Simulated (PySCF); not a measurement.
# CH3Cl3Ge (GeMeCl3) at 4 levels

Wanted: a comparison of 4 runs (HF/3-21G, HF/6-31G**, HF/def2-SVP, PBE0/def2-SVP) of CH3Cl3Ge (GeMeCl3). The job is set up through a Python script.

Program for the calculation: PySCF 2.14.0.

## Step 1: The system as given

CH3Cl3Ge has 8 atoms, charge 0, and is taken as a singlet. SMILES: `[CH3][Ge]([Cl])([Cl])[Cl]`. The shape comes from GFN2-xTB, which is rough for such elements, and wasn't checked as a minimum.

Bond lengths: Ge1–C2 2.002 Å, Ge1–Cl6 2.130 Å, Ge1–Cl7 2.129 Å, Ge1–Cl8 2.130 Å, C2–H3 1.085 Å, C2–H4 1.085 Å, C2–H5 1.085 Å. Some angles: C2–Ge1–Cl6 111.0°, C2–Ge1–Cl7 110.9°, C2–Ge1–Cl8 110.9°, Cl6–Ge1–Cl7 108.1°, Cl6–Ge1–Cl8 108.0°, Cl7–Ge1–Cl8 107.8°, Ge1–C2–H3 109.6°, Ge1–C2–H4 109.4°, Ge1–C2–H5 109.4°, H3–C2–H4 109.5°.

## Step 2: Energy and gradient at HF/3-21G (run 1)

File run.py:

```python
import pyscf.grad
from pyscf import gto

system = gto.Mole()
system.atom = [
    ('Ge', (0.000040, 0.002930, -0.851010)),
    ('C', (0.002200, -0.002930, 1.151290)),
    ('H', (-1.018180, 0.053700, 1.515780)),
    ('H', (0.564510, 0.850960, 1.514420)),
    ('H', (0.463560, -0.918180, 1.507940)),
    ('Cl', (1.986780, -0.015910, -1.617600)),
    ('Cl', (-0.982540, 1.734700, -1.605690)),
    ('Cl', (-1.016360, -1.705280, -1.615110)),
]
system.basis = '3-21g'
system.verbose = 3
system.max_memory = 1860
system.spin = 0
system.build()

calc0 = system.RHF()
calc0.conv_tol = 1e-10
calc0.kernel()
if not calc0.converged:
    calc0 = calc0.newton().run(calc0.mo_coeff, calc0.mo_occ)

etot = calc0.e_tot
print('E = %.10f Eh' % etot)
grad = calc0.Gradients().kernel()
calc0.analyze()
```

Run with:

```bash
$ OMP_NUM_THREADS=1 python run.py
```

The program printed:

```text
converged SCF energy = -3476.78857828886
E = -3476.7885782889 Eh
--------------- RHF gradients ---------------
         x                y                z
0 Ge     0.0001839147     0.0002032879    -0.0581758193
1 C    -0.0003419733     0.0001559350     0.0226524017
2 H    -0.0014130266     0.0001220862     0.0013995541
3 H     0.0008624851     0.0011429147     0.0011818793
4 H     0.0006496014    -0.0014556659     0.0011646991
5 Cl    -0.0292413943     0.0002729192     0.0105947175
6 Cl     0.0143604785    -0.0258606439     0.0105440856
7 Cl     0.0149399145     0.0254191668     0.0106384818
----------------------------------------------
**** MO energy ****
MO #1   energy= -402.85465091555   occ= 2
MO #2   energy= -104.131427688927  occ= 2
MO #3   energy= -104.131015458999  occ= 2
MO #4   energy= -104.130859492509  occ= 2
MO #5   energy= -52.078578524896   occ= 2
MO #6   energy= -46.090531917681   occ= 2
MO #7   energy= -46.0905304944087  occ= 2
MO #8   energy= -46.0897324407007  occ= 2
MO #9   energy= -11.2228734332622  occ= 2
MO #10  energy= -10.5261414070707  occ= 2
MO #11  energy= -10.5252434401909  occ= 2
MO #12  energy= -10.5250111595587  occ= 2
MO #13  energy= -7.98871271421239  occ= 2
MO #14  energy= -7.98836685592989  occ= 2
MO #15  energy= -7.98822765414193  occ= 2
MO #16  energy= -7.98478265363608  occ= 2
MO #17  energy= -7.98476352071242  occ= 2
MO #18  energy= -7.98444933441449  occ= 2
MO #19  energy= -7.98443408923034  occ= 2
MO #20  energy= -7.9842166911057   occ= 2
MO #21  energy= -7.98418854668045  occ= 2
MO #22  energy= -7.29793893013132  occ= 2
MO #23  energy= -5.25255197096518  occ= 2
MO #24  energy= -5.25254517863225  occ= 2
MO #25  energy= -5.24785254858803  occ= 2
MO #26  energy= -1.70305979842064  occ= 2
MO #27  energy= -1.70303945085318  occ= 2
MO #28  energy= -1.69719193665284  occ= 2
MO #29  energy= -1.69718141029667  occ= 2
MO #30  energy= -1.69695248535585  occ= 2
MO #31  energy= -1.16525966652832  occ= 2
MO #32  energy= -1.11768759737276  occ= 2
MO #33  energy= -1.11734262392001  occ= 2
MO #34  energy= -0.999719004294002 occ= 2
MO #35  energy= -0.718005077848067 occ= 2
MO #36  energy= -0.622328007318504 occ= 2
MO #37  energy= -0.622231154672694 occ= 2
MO #38  energy= -0.563539884444598 occ= 2
MO #39  energy= -0.558880073564345 occ= 2
MO #40  energy= -0.558630959706415 occ= 2
MO #41  energy= -0.502191708313961 occ= 2
MO #42  energy= -0.502014828528888 occ= 2
MO #43  energy= -0.482932773751526 occ= 2
MO #44  energy= -0.482705306803584 occ= 2
MO #45  energy= -0.477817305506633 occ= 2
MO #46  energy= -0.46154972393436  occ= 2
MO #47  energy= 0.0801820515992497 occ= 0
MO #48  energy= 0.138587877984869  occ= 0
MO #49  energy= 0.139242804064118  occ= 0
MO #50  energy= 0.188124064654986  occ= 0
MO #51  energy= 0.274484588348371  occ= 0
MO #52  energy= 0.28604935147237   occ= 0
MO #53  energy= 0.286246108129493  occ= 0
MO #54  energy= 0.387754296844678  occ= 0
MO #55  energy= 0.415917076080656  occ= 0
MO #56  energy= 0.415923517327449  occ= 0
MO #57  energy= 0.487976134963507  occ= 0
MO #58  energy= 0.731363338760399  occ= 0
MO #59  energy= 0.731634961469702  occ= 0
MO #60  energy= 0.736259476165451  occ= 0
MO #61  energy= 0.736522094619504  occ= 0
MO #62  energy= 0.77110334277887   occ= 0
MO #63  energy= 0.873441334260885  occ= 0
MO #64  energy= 0.891100139198618  occ= 0
MO #65  energy= 0.891503571084711  occ= 0
MO #66  energy= 0.919374739386787  occ= 0
MO #67  energy= 0.963930089344701  occ= 0
MO #68  energy= 0.965025547563859  occ= 0
MO #69  energy= 1.02675606700795   occ= 0
MO #70  energy= 1.04928061092655   occ= 0
MO #71  energy= 1.05074401118102   occ= 0
MO #72  energy= 1.10989149480861   occ= 0
MO #73  energy= 1.31511458137423   occ= 0
MO #74  energy= 1.31528010073831   occ= 0
MO #75  energy= 1.38284150754952   occ= 0
MO #76  energy= 1.92970035728936   occ= 0
 ** Mulliken atomic charges  **
charge of    0Ge =      1.02365
charge of    1C =     -0.50149
charge of    2H =      0.13105
charge of    3H =      0.13082
charge of    4H =      0.13076
charge of    5Cl =     -0.30452
charge of    6Cl =     -0.30504
charge of    7Cl =     -0.30522
Dipole moment(X, Y, Z, Debye):  0.02796, -0.00732,  3.74776
```

It took 3.3 s on 1 thread of Intel Xeon 6975P-C (Granite Rapids), shared host; peak memory 0.15 GiB.

## Step 3: Energy and gradient at HF/6-31G(d,p) (spherical functions) (run 2)

File input.py:

```python
from pyscf import gto, scf

mol = gto.M(
    atom='''
Ge   0.000040   0.002930  -0.851010
C    0.002200  -0.002930   1.151290
H   -1.018180   0.053700   1.515780
H    0.564510   0.850960   1.514420
H    0.463560  -0.918180   1.507940
Cl   1.986780  -0.015910  -1.617600
Cl  -0.982540   1.734700  -1.605690
Cl  -1.016360  -1.705280  -1.615110
''',
    charge=0,
    max_memory=1860,
    basis='6-31g**',
    verbose=4,
)

mf = scf.RHF(mol)
mf.conv_tol = 1e-10
mf.kernel()
if not mf.converged:
    mf = mf.newton().run(mf.mo_coeff, mf.mo_occ)

e_final = mf.e_tot
print('Final energy', e_final)
grad = mf.nuc_grad_method().kernel()
mf.analyze()
```

Run with:

```bash
$ OMP_NUM_THREADS=1 python input.py
```

The program printed:

```text
PySCF version 2.14.0

[... 65 lines left out ...]
Final energy -3493.2857576564274
[... 24 lines left out ...]
MO #5   energy= -52.2843098612902  occ= 2
[... 10 lines left out ...]
MO #16  energy= -8.03509803011095  occ= 2
[... 10 lines left out ...]
MO #27  energy= -1.74446680415701  occ= 2
[... 10 lines left out ...]
MO #38  energy= -0.552066980950712 occ= 2
[... 10 lines left out ...]
MO #49  energy= 0.150951990096334  occ= 0
[... 10 lines left out ...]
MO #60  energy= 0.548101981234699  occ= 0
[... 10 lines left out ...]
MO #71  energy= 0.789945486309928  occ= 0
[... 10 lines left out ...]
MO #82  energy= 1.13384451001116   occ= 0
[... 10 lines left out ...]
MO #93  energy= 1.40359045825624   occ= 0
[... 10 lines left out ...]
MO #104 energy= 2.63294509863481   occ= 0
[... 10 lines left out ...]
MO #115 energy= 3.90460431359396   occ= 0
[... 87 lines left out ...]
pop of  6 Cl 2pz          2.00000
pop of  6 Cl 3px          1.85280
pop of  6 Cl 3py          1.66207
pop of  6 Cl 3pz          1.90056
pop of  6 Cl 4px          0.00171
pop of  6 Cl 4py          0.00255
pop of  6 Cl 4pz          0.00205
pop of  6 Cl 3dxy         0.00412
pop of  6 Cl 3dyz         0.00271
pop of  6 Cl 3dz^2        0.00136
pop of  6 Cl 3dxz         0.00103
pop of  6 Cl 3dx2-y2      0.00225
pop of  7 Cl 1s           2.00000
pop of  7 Cl 2s           1.99998
pop of  7 Cl 3s           1.86647
pop of  7 Cl 4s           0.00260
pop of  7 Cl 2px          2.00000
pop of  7 Cl 2py          1.99999
pop of  7 Cl 2pz          2.00000
pop of  7 Cl 3px          1.84668
pop of  7 Cl 3py          1.66961
pop of  7 Cl 3pz          1.89926
pop of  7 Cl 4px          0.00174
pop of  7 Cl 4py          0.00251
pop of  7 Cl 4pz          0.00205
pop of  7 Cl 3dxy         0.00423
pop of  7 Cl 3dyz         0.00269
pop of  7 Cl 3dz^2        0.00134
pop of  7 Cl 3dxz         0.00111
pop of  7 Cl 3dx2-y2      0.00210
 ** Mulliken atomic charges  **
charge of    0Ge =      1.00975
charge of    1C =     -0.48420
charge of    2H =      0.12704
charge of    3H =      0.12684
charge of    4H =      0.12677
charge of    5Cl =     -0.30166
charge of    6Cl =     -0.30219
charge of    7Cl =     -0.30236
Dipole moment(X, Y, Z, Debye):  0.02170, -0.00550,  2.94685
```

It took 24 s on 1 thread of Intel Xeon 6975P-C (Granite Rapids), shared host; peak memory 0.29 GiB.

Run 3 isn't shown in full; the table further down has it.

## Step 4: Energy and gradient at PBE0/def2-SVP (run 4)

File run.py:

```python
import pyscf.grad
from pyscf import gto, dft

mol = gto.M(
    atom=[
    ('Ge', (0.000040, 0.002930, -0.851010)),
    ('C', (0.002200, -0.002930, 1.151290)),
    ('H', (-1.018180, 0.053700, 1.515780)),
    ('H', (0.564510, 0.850960, 1.514420)),
    ('H', (0.463560, -0.918180, 1.507940)),
    ('Cl', (1.986780, -0.015910, -1.617600)),
    ('Cl', (-0.982540, 1.734700, -1.605690)),
    ('Cl', (-1.016360, -1.705280, -1.615110)),
],
    basis='def2-svp',
    verbose=4,
    max_memory=1860,
)

mf = dft.RKS(mol, xc='pbe0')
mf.grids.level = 5
mf.conv_tol = 1e-10
mf.kernel()
if not mf.converged:
    mf = mf.newton().run(mf.mo_coeff, mf.mo_occ)

etot = mf.e_tot
print(f'total energy: {etot:.8f} hartree')
grad = mf.Gradients().kernel()
dip = mf.dip_moment()
pop, q = mf.mulliken_pop()
```

Run with:

```bash
$ OMP_NUM_THREADS=1 python run.py
```

The program printed:

```text
PySCF version 2.14.0

[... 73 lines left out ...]
converged SCF energy = -3496.17502628517
total energy: -3496.17502629 hartree
[... 12 lines left out ...]
Dipole moment(X, Y, Z, Debye):  0.01812, -0.00495,  2.50705
[... 85 lines left out ...]
pop of  6 Cl 2py          1.97566
pop of  6 Cl 2pz          1.97807
pop of  6 Cl 3px          0.72840
pop of  6 Cl 3py          0.66272
pop of  6 Cl 3pz          0.74545
pop of  6 Cl 4px          1.09328
pop of  6 Cl 4py          0.96918
pop of  6 Cl 4pz          1.12737
pop of  6 Cl 3dxy         0.00579
pop of  6 Cl 3dyz         0.00428
pop of  6 Cl 3dz^2        0.00231
pop of  6 Cl 3dxz         0.00167
pop of  6 Cl 3dx2-y2      0.00388
pop of  7 Cl 1s           1.99941
pop of  7 Cl 2s           1.98547
pop of  7 Cl 3s           1.26145
pop of  7 Cl 4s           0.70488
pop of  7 Cl 2px          1.97751
pop of  7 Cl 2py          1.97574
pop of  7 Cl 2pz          1.97806
pop of  7 Cl 3px          0.72632
pop of  7 Cl 3py          0.66525
pop of  7 Cl 3pz          0.74496
pop of  7 Cl 4px          1.08939
pop of  7 Cl 4py          0.97405
pop of  7 Cl 4pz          1.12659
pop of  7 Cl 3dxy         0.00590
pop of  7 Cl 3dyz         0.00423
pop of  7 Cl 3dz^2        0.00230
pop of  7 Cl 3dxz         0.00178
pop of  7 Cl 3dx2-y2      0.00372
 ** Mulliken atomic charges  **
charge of    0Ge =      0.70553
charge of    1C =     -0.31361
charge of    2H =      0.09623
charge of    3H =      0.09602
charge of    4H =      0.09604
charge of    5Cl =     -0.22639
charge of    6Cl =     -0.22681
charge of    7Cl =     -0.22700
```

Run time: 31 s. Hardware: 1 thread of Intel Xeon 6975P-C (Granite Rapids), shared host; peak memory 1.2 GiB.

## Step 5: Overview of the runs

```csv
run,level,integration grid,energy (Eh),dipole moment (D),HOMO energy (eV),LUMO energy (eV),wall time
1,HF/3-21G,–,-3476.788578,3.75,-12.56,2.18,3.3 s
2,HF/6-31G** (spherical functions),–,-3493.285758,2.95,-12.22,2.87,24 s
3,HF/def2-SVP,–,-3492.904720,2.63,-12.13,3.35,11 s
4,PBE0/def2-SVP,5,-3496.175026,2.51,-9.03,-0.89,31 s
```

## Step 6: Results

| quantity | value |
| --- | --- |
| run 4: total energy | -3496.17503 Eh |
| run 4: dipole moment | 2.51 D |
| run 4: HOMO energy | -9.03 eV |
| run 4: LUMO energy | -0.89 eV |
| run 4: HOMO–LUMO gap | 8.14 eV |
| run 4: largest force on an atom | 1.499 eV/Å |

**Reading.** The dipole moment (its size) runs from 2.51 D (PBE0/def2-SVP) to 3.75 D (HF/3-21G). The two ends differ in method and basis. The HOMO–LUMO gap runs from 8.14 eV (PBE0/def2-SVP) to 15.47 eV (HF/def2-SVP). Exact exchange widens orbital gaps. All runs together took 69 s, the longest 31 s.
